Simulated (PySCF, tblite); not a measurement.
**C5H14GeO: geometry, infrared bands and NMR shifts**

Aim: predict the infrared bands and NMR shifts of C5H14GeO (`CCC[C@@H]([GeH3])OC`).

The runs use tblite 0.8.0 and PySCF 2.14.0, with density-fitted response routines of our own; the level of theory stands in each step. All values are computed, except where a source is named. Atoms are numbered from 0 throughout.

**1. Starting geometry**

21 atoms, charge 0, multiplicity 1; geometry from: force field or distance geometry start.

Bonds of the start (Å): C0–C1 1.51, C1–C2 1.50, C2–C3 1.47, C3–Ge4 1.92, C3–O5 1.39, O5–C6 1.39, C0–H7 1.09, C0–H8 1.13, C0–H9 1.13, C1–H10 1.10, C1–H11 1.12, C2–H12 1.11, C2–H13 1.12, C3–H14 1.12, Ge4–H15 1.56, Ge4–H16 1.53, Ge4–H17 1.55, C6–H18 1.12, C6–H19 1.12, C6–H20 1.10.

**2. Geometry optimisation with GFN2-xTB**

What the job is given:

```
{"job": {"kind": "relax", "xc": "GFN2-xTB", "basis": "xTB"}, "charge": 0, "multiplicity": 1}
C     -2.059200    -0.764300     0.590500
C     -1.769100     0.064100    -0.639600
C     -0.388600    -0.105700    -1.188300
C      0.744000     0.246500    -0.320500
Ge     0.825800     2.045600     0.342600
O      0.804100    -0.650400     0.742400
C      1.998300    -1.356200     0.635500
H     -1.335600    -1.560100     0.763800
H     -2.085900    -0.095800     1.496900
H     -3.081200    -1.234900     0.544500
H     -1.990500     1.110600    -0.364100
H     -2.489200    -0.192200    -1.457700
H     -0.296700     0.473800    -2.128200
H     -0.256100    -1.174400    -1.507900
H      1.690500     0.085000    -0.899200
H      2.160600     2.698500    -0.141700
H     -0.307600     2.950200    -0.136700
H      0.894900     2.040500     1.889600
H      2.113600    -2.094100     1.470300
H      2.836300    -0.610300     0.646500
H      1.982800    -1.859600    -0.339200
```

Run with:

```
> OMP_NUM_THREADS=1 python probes_run.py task.json out
```

One launch serves the whole session: the jobs run in the order shown.

The program printed:

```text
step      E/eV     max force
  0    -647.34237    2.481
  1    -647.58952    1.011
  2    -647.65458    0.493
  3    -647.69043    0.467
  4    -647.72271    0.545
  5    -647.75920    0.625
  6    -647.79344    0.400
  7    -647.81668    0.381
  8    -647.83287    0.309
  9    -647.84657    0.310
 10    -647.85619    0.219
 11    -647.86221    0.169
 12    -647.86648    0.146
 13    -647.86995    0.155
 14    -647.87286    0.156
 15    -647.87541    0.131
 16    -647.87773    0.106
 17    -647.87987    0.092
 18    -647.88177    0.108
 19    -647.88356    0.089
 20    -647.88575    0.129
 21    -647.88895    0.182
 22    -647.89335    0.186
 23    -647.89855    0.186
 24    -647.90430    0.204
 25    -647.91101    0.184
 26    -647.91913    0.218
 27    -647.92903    0.295
 28    -647.93964    0.321
 29    -647.95005    0.284
 30    -647.96140    0.231
 31    -647.96434    0.504
 32    -647.97962    0.276
 33    -647.98889    0.198
 34    -648.00132    0.210
 35    -648.00886    0.207
 36    -648.02252    0.251
 37    -648.03772    0.300
 38    -648.05097    0.321
 39    -648.04689    0.587
 40    -648.06935    0.336
 41    -648.07704    0.219
 42    -648.09047    0.177
 43    -648.09658    0.146
 44    -648.10279    0.150
 45    -648.10840    0.134
 46    -648.11321    0.153
 47    -648.11741    0.159
 48    -648.12047    0.123
 49    -648.12313    0.103
 50    -648.12446    0.093
 51    -648.12744    0.074
 52    -648.12973    0.085
 53    -648.13174    0.080
 54    -648.13315    0.096
 55    -648.13457    0.112
 56    -648.13617    0.100
 57    -648.13784    0.089
 58    -648.13920    0.072
 59    -648.14029    0.073
 60    -648.14136    0.079
 61    -648.14253    0.072
 62    -648.14378    0.085
 63    -648.14494    0.068
 64    -648.14596    0.072
 65    -648.14699    0.068
 66    -648.14819    0.088
 67    -648.14956    0.091
 68    -648.15091    0.066
 69    -648.15207    0.072
 70    -648.15313    0.090
 71    -648.15428    0.117
 72    -648.15558    0.110
 73    -648.15689    0.085
 74    -648.15809    0.080
 75    -648.15927    0.081
 76    -648.16040    0.118
 77    -648.16155    0.101
 78    -648.16249    0.058
 79    -648.16310    0.060
 80    -648.16351    0.055
 81    -648.16405    0.047
 82    -648.16458    0.051
 83    -648.16513    0.059
 84    -648.16560    0.053
 85    -648.16602    0.043
 86    -648.16636    0.039
 87    -648.16665    0.037
 88    -648.16685    0.036
 89    -648.16700    0.025
 90    -648.16711    0.020
 91    -648.16720    0.024
 92    -648.16731    0.028
 93    -648.16743    0.025
 94    -648.16753    0.017
 95    -648.16760    0.020
 96    -648.16766    0.020
 97    -648.16776    0.025
 98    -648.16791    0.028
 99    -648.16811    0.035
100    -648.16829    0.033
101    -648.16844    0.029
102    -648.16859    0.028
103    -648.16875    0.022
104    -648.16889    0.023
105    -648.16899    0.023
106    -648.16908    0.020
107    -648.16917    0.023
108    -648.16927    0.027
109    -648.16937    0.031
110    -648.16945    0.028
111    -648.16954    0.023
112    -648.16964    0.023
113    -648.16973    0.017
114    -648.16980    0.016
115    -648.16987    0.021
116    -648.16994    0.021
117    -648.17001    0.019
118    -648.17008    0.019
119    -648.17016    0.026
120    -648.17027    0.031
121    -648.17040    0.032
122    -648.17054    0.028
123    -648.17064    0.021
124    -648.17070    0.014
125    -648.17074    0.021
126    -648.17077    0.014
127    -648.17081    0.011
128    -648.17084    0.009
```

The steps of the relaxation: (not every step is listed)

| step | energy from step 0 (eV) | largest force (eV/Å) |
| --- | --- | --- |
| 0 | 0.0000 | 2.4808 |
| 1 | -0.2472 | 1.0106 |
| 2 | -0.3122 | 0.4932 |
| 3 | -0.3481 | 0.4666 |
| 4 | -0.3803 | 0.5449 |
| 5 | -0.4168 | 0.6251 |
| 6 | -0.4511 | 0.4002 |
| 7 | -0.4743 | 0.3813 |
| 8 | -0.4905 | 0.3093 |
| 19 | -0.5412 | 0.0885 |
| 30 | -0.6190 | 0.2306 |
| 41 | -0.7347 | 0.2190 |
| 52 | -0.7874 | 0.0847 |
| 63 | -0.8026 | 0.0677 |
| 74 | -0.8157 | 0.0795 |
| 85 | -0.8237 | 0.0429 |
| 96 | -0.8253 | 0.0203 |
| 107 | -0.8268 | 0.0229 |
| 118 | -0.8277 | 0.0193 |
| 123 | -0.8283 | 0.0212 |
| 124 | -0.8283 | 0.0137 |
| 125 | -0.8284 | 0.0213 |
| 126 | -0.8284 | 0.0141 |
| 127 | -0.8284 | 0.0114 |
| 128 | -0.8285 | 0.0095 |

Distances of close pairs at the start and the end, largest changes first:

| bond | before (Å) | after (Å) | change (Å) |
| --- | --- | --- | --- |
| C3–Ge4 | 1.919 | 1.988 | +0.069 |
| Ge4–H15 | 1.563 | 1.494 | -0.069 |
| Ge4–H17 | 1.549 | 1.489 | -0.060 |
| C2–C3 | 1.470 | 1.528 | +0.058 |
| C0–H8 | 1.127 | 1.086 | -0.040 |
| C0–H9 | 1.126 | 1.088 | -0.038 |
| C6–H18 | 1.120 | 1.089 | -0.031 |
| C1–C2 | 1.495 | 1.526 | +0.031 |

The final coordinates are the input of the step that follows.

**3. Harmonic vibrations with GFN2-xTB**

What the job is given:

```
{"job": {"kind": "ir", "xc": "GFN2-xTB", "basis": "xTB"}, "charge": 0, "multiplicity": 1}
C     -1.819095    -0.854695     0.657607
C     -1.649669    -0.005856    -0.594410
C     -0.272275    -0.138445    -1.238365
C      0.875460     0.450515    -0.419606
Ge     0.582989     2.264706     0.338613
O      1.205501    -0.245424     0.771543
C      1.836501    -1.485984     0.593843
H     -1.686114    -1.910009     0.425836
H     -1.090044    -0.571714     1.411831
H     -2.816054    -0.719432     1.071126
H     -1.815712     1.048071    -0.343984
H     -2.406252    -0.294260    -1.329589
H     -0.278667     0.398060    -2.191891
H     -0.069212    -1.190718    -1.457536
H      1.765377     0.468194    -1.071735
H      1.904534     2.806765     0.777317
H     -0.009339     3.242403    -0.633995
H     -0.292728     2.195901     1.540936
H      2.162982    -1.812240     1.579851
H      2.708166    -1.393429    -0.065774
H      1.154730    -2.235466     0.177911
```

The program printed:

```text
mode    cm-1     km/mol
  1      52.5      0.06
  2      89.2      1.83
  3     130.5      0.69
  4     141.8      0.27
  5     152.3      1.49
  6     185.2      1.80
  7     214.5      1.61
  8     238.6      4.66
  9     309.1      0.43
 10     338.6      3.66
 11     352.4      3.32
 12     471.3     51.01
 13     502.9     78.71
 14     559.9     12.61
 15     693.2     38.35
 16     761.7    397.04
 17     817.5      4.38
 18     833.0     36.85
 19     845.9    102.64
 20     871.5     96.09
 21     917.5      7.17
 22     956.8     29.79
 23    1026.6     10.17
 24    1070.5     11.51
 25    1079.5     35.11
 26    1120.9     37.36
 27    1132.3      3.05
 28    1139.2      9.04
 29    1159.0      9.50
 30    1214.2      9.79
 31    1233.7      1.87
 32    1263.9      2.67
 33    1321.6     11.12
 34    1348.5      2.79
 35    1356.2      2.36
 36    1405.6      0.82
 37    1414.0      5.03
 38    1467.7      2.64
 39    1478.0      0.43
 40    1481.2      3.08
 41    1490.8      2.63
 42    1502.4      2.74
 43    1505.7      4.29
 44    1971.0    190.05
 45    2064.0    450.18
 46    2103.0    417.16
 47    2797.9     87.21
 48    2906.0     58.39
 49    2921.1     39.79
 50    2931.2     26.89
 51    2945.5     80.73
 52    2955.9     38.66
 53    2963.3     75.77
 54    3022.9     18.66
 55    3023.3     56.46
 56    3033.6     43.17
 57    3052.5     18.54
```

The strongest bands and the atoms that carry them (share of the mass-weighted mode):

| cm⁻¹ | km/mol | atoms |
| --- | --- | --- |
| 762 | 397.0 | H16 34 %, H17 32 %, H15 29 % |
| 846 | 102.6 | H16 46 %, H15 20 %, H17 20 % |
| 872 | 96.1 | H15 43 %, H17 40 %, H16 11 % |
| 1971 | 190.1 | H16 69 %, H15 19 %, H17 11 % |
| 2064 | 450.2 | H15 65 %, H16 28 % |
| 2103 | 417.2 | H17 81 %, H15 15 % |
| 2798 | 87.2 | H14 93 % |
| 2946 | 80.7 | H12 53 %, H13 28 % |

**4. NMR shieldings: PBE0/pcSseg-1**

The job, as its differences from that of step 3:

```diff
@@ -1,2 +1,2 @@
-{"job": {"kind": "ir", "xc": "GFN2-xTB", "basis": "xTB"}, "charge": 0, "multiplicity": 1}
+{"job": {"kind": "nmr", "xc": "PBE0", "basis": "pcSseg-1"}, "charge": 0, "multiplicity": 1}
 C     -1.819095    -0.854695     0.657607
```

With the program's defaults for keys left out, this is: GIAO PBE0/pcSseg-1 NMR shielding, non-relativistic, gas phase.

The program printed:

```text
coarse grid: 73104 points
cycle   1  E = -2350.2039445336  dE = -1.113e-01  |g| = 1.005e+00  |ddm| = 3.935e+00
cycle   2  E = -2350.1223469414  dE =  8.160e-02  |g| = 1.159e+00  |ddm| = 1.427e+00
cycle   3  E = -2350.3039581935  dE = -1.816e-01  |g| = 1.917e-01  |ddm| = 1.012e+00
cycle   4  E = -2350.3098993498  dE = -5.941e-03  |g| = 6.328e-02  |ddm| = 1.690e-01
cycle   5  E = -2350.3104290388  dE = -5.297e-04  |g| = 8.900e-03  |ddm| = 4.833e-02
cycle   6  E = -2350.3104436469  dE = -1.461e-05  |g| = 2.546e-03  |ddm| = 1.005e-02
cycle   7  E = -2350.3104450585  dE = -1.412e-06  |g| = 8.156e-04  |ddm| = 2.956e-03
final grid: 155496 points
cycle   8  E = -2350.3104798306  dE =  9.627e-09  |g| = 1.090e-03  |ddm| = 2.988e-03
cycle   9  E = -2350.3104795626  dE =  2.680e-07  |g| = 1.509e-03  |ddm| = 2.400e-03
cycle  10  E = -2350.3104801300  dE = -5.674e-07  |g| = 6.315e-05  |ddm| = 1.380e-03
cycle  11  E = -2350.3104801308  dE = -7.549e-10  |g| = 1.635e-05  |ddm| = 6.592e-05
converged SCF energy = -2350.3104801308

GIAO shielding tensors (ppm)
atom      isotropic    diamagn.    paramagn.     s11        s22        s33       span
  0 C      171.172     248.317     -77.146    158.546    167.813    187.155     28.609
  1 C      158.799     248.637     -89.838    151.345    156.562    168.491     17.146
  2 C      155.734     248.883     -93.149    144.419    151.357    171.425     27.006
  3 C      104.717     247.857    -143.140     77.919     87.178    149.054     71.135
  4 Ge    1580.081    2755.213   -1175.133   1522.364   1533.887   1683.990    161.626
  5 O      303.889     399.581     -95.691    276.489    304.012    331.168     54.679
  6 C      127.970     244.770    -116.799     87.682    112.288    183.941     96.259
  7 H       30.899      30.917      -0.018     27.232     28.809     36.657      9.426
  8 H       29.644      32.132      -2.488     24.553     30.892     33.487      8.934
  9 H       30.697      29.169       1.528     26.090     27.429     38.572     12.482
 10 H       30.167      32.220      -2.053     25.862     30.712     33.926      8.064
 11 H       30.016      30.340      -0.324     24.695     28.259     37.094     12.398
 12 H       30.440      32.045      -1.605     25.840     28.557     36.922     11.082
 13 H       29.432      32.594      -3.161     25.468     28.803     34.026      8.558
 14 H       27.776      32.766      -4.990     25.711     27.216     30.402      4.690
 15 H       28.276      29.260      -0.984     21.542     23.080     40.206     18.664
 16 H       28.082      29.392      -1.310     21.135     23.080     40.030     18.895
 17 H       28.108      29.881      -1.773     21.332     24.651     38.340     17.009
 18 H       27.987      29.084      -1.096     23.923     25.125     34.914     10.991
 19 H       28.927      29.514      -0.586     24.786     26.446     35.550     10.764
 20 H       27.914      31.098      -3.185     23.186     26.742     33.813     10.627
```

It took 80 s on 1 thread of Arm Neoverse N1, shared host; peak memory 0.88 GiB.

The references, computed at this level on geometries of the same kind, shield at (ppm): 1H TMS 31.72, 13C TMS 186.9, 17O H2O 336.1, 73Ge GeMe4 1331. Their shielding less the atom's gives the shift. The references are single molecules in the gas phase, so shifts against H2O, NH3, PH3, H3PO4 or CFCl3 are not on the usual liquid scales and can be off by tens of ppm. Atoms listed in one row are averaged.

| atoms | environment | σ (ppm) | δ (ppm) |
| --- | --- | --- | --- |
| C3 | sp3 CH bonded to Ge and O | 104.7 | 82.2 |
| C6 | methyl carbon bonded to O | 128.0 | 59.0 |
| C2 | sp3 CH2 | 155.7 | 31.2 |
| C1 | sp3 CH2 | 158.8 | 28.1 |
| C0 | methyl carbon | 171.2 | 15.8 |
| H14 | hydrogen on an sp3 CH bonded to Ge and O | 27.78 | 3.94 |
| H15, H16, H17 | hydrogen on a germanium bonded to C | 28.16 | 3.56 |
| H18, H19, H20 | hydrogen on a methyl carbon bonded to O | 28.28 | 3.44 |
| H13 | hydrogen on an sp3 CH2 | 29.43 | 2.28 |
| H11 | hydrogen on an sp3 CH2 | 30.02 | 1.70 |
| H10 | hydrogen on an sp3 CH2 | 30.17 | 1.55 |
| H7, H8, H9 | hydrogen on a methyl carbon | 30.41 | 1.30 |
| H12 | hydrogen on an sp3 CH2 | 30.44 | 1.28 |
| Ge4 | germanium bonded to C, 3 H | 1580 | -249 |
| O5 | ether oxygen | 303.9 | 32.2 |

Charges from the same density, by scheme (e):

| atoms | Mulliken | IAO | Hirshfeld | ESP fit |
| --- | --- | --- | --- | --- |
| C0 | -0.27 | -0.42 | -0.12 | -0.35 |
| C1 | -0.29 | -0.24 | -0.07 | 0.27 |
| C2 | -0.16 | -0.27 | -0.08 | -0.39 |
| C3 | -0.24 | -0.13 | -0.02 | 0.15 |
| Ge4 | 0.28 | 0.47 | 0.29 | 0.13 |
| O5 | -0.52 | -0.39 | -0.13 | -0.27 |
| C6 | -0.01 | -0.20 | -0.04 | -0.25 |

Mayer bond orders: C0–C1 1.05, C1–C2 1.04, C2–C3 0.99, C3–Ge4 0.85, C3–O5 0.86, O5–C6 0.93.

**5. Results**

| quantity | value |
| --- | --- |
| strongest single infrared mode (GFN2-xTB) | 2064 cm⁻¹, 450 km/mol |
| zero-point energy (GFN2-xTB) | 109.1 kcal/mol |
| 13C shifts against TMS (PBE0/pcSseg-1) | 82.2, 59.0, 31.2, 28.1, 15.8 ppm |
| 1H shifts against TMS (PBE0/pcSseg-1, means over atoms taken as alike) | 3.94, 3.56, 3.44, 2.28, 1.70, 1.55, 1.30, 1.28 ppm |
| 73Ge shifts against GeMe4 (PBE0/pcSseg-1) | -249 ppm |
| 17O shifts against H2O (PBE0/pcSseg-1) | 32.2 ppm |

In words: Over 128 steps the energy fell by 0.828 eV; of the close pairs, C3–Ge4 changed most, 1.919 to 1.988 Å. All 57 modes are real, so the xTB geometry is a minimum. The strongest single mode, at 2064 cm⁻¹, moves mainly H15. GFN2-xTB is a fitted tight-binding method: band positions and strengths are rough. Its intensities can rank the bands wrongly. The most deshielded hydrogen is H14 (hydrogen on an sp3 CH bonded to Ge and O), at 3.94 ppm: its carbon carries O, hence the downfield position. At PBE0/pcSseg-1: The largest span, 162 ppm, is at Ge4, where the paramagnetic term is -1175 ppm. Spin-orbit coupling is left out, which matters for shieldings and couplings at and beside the heavy atoms.
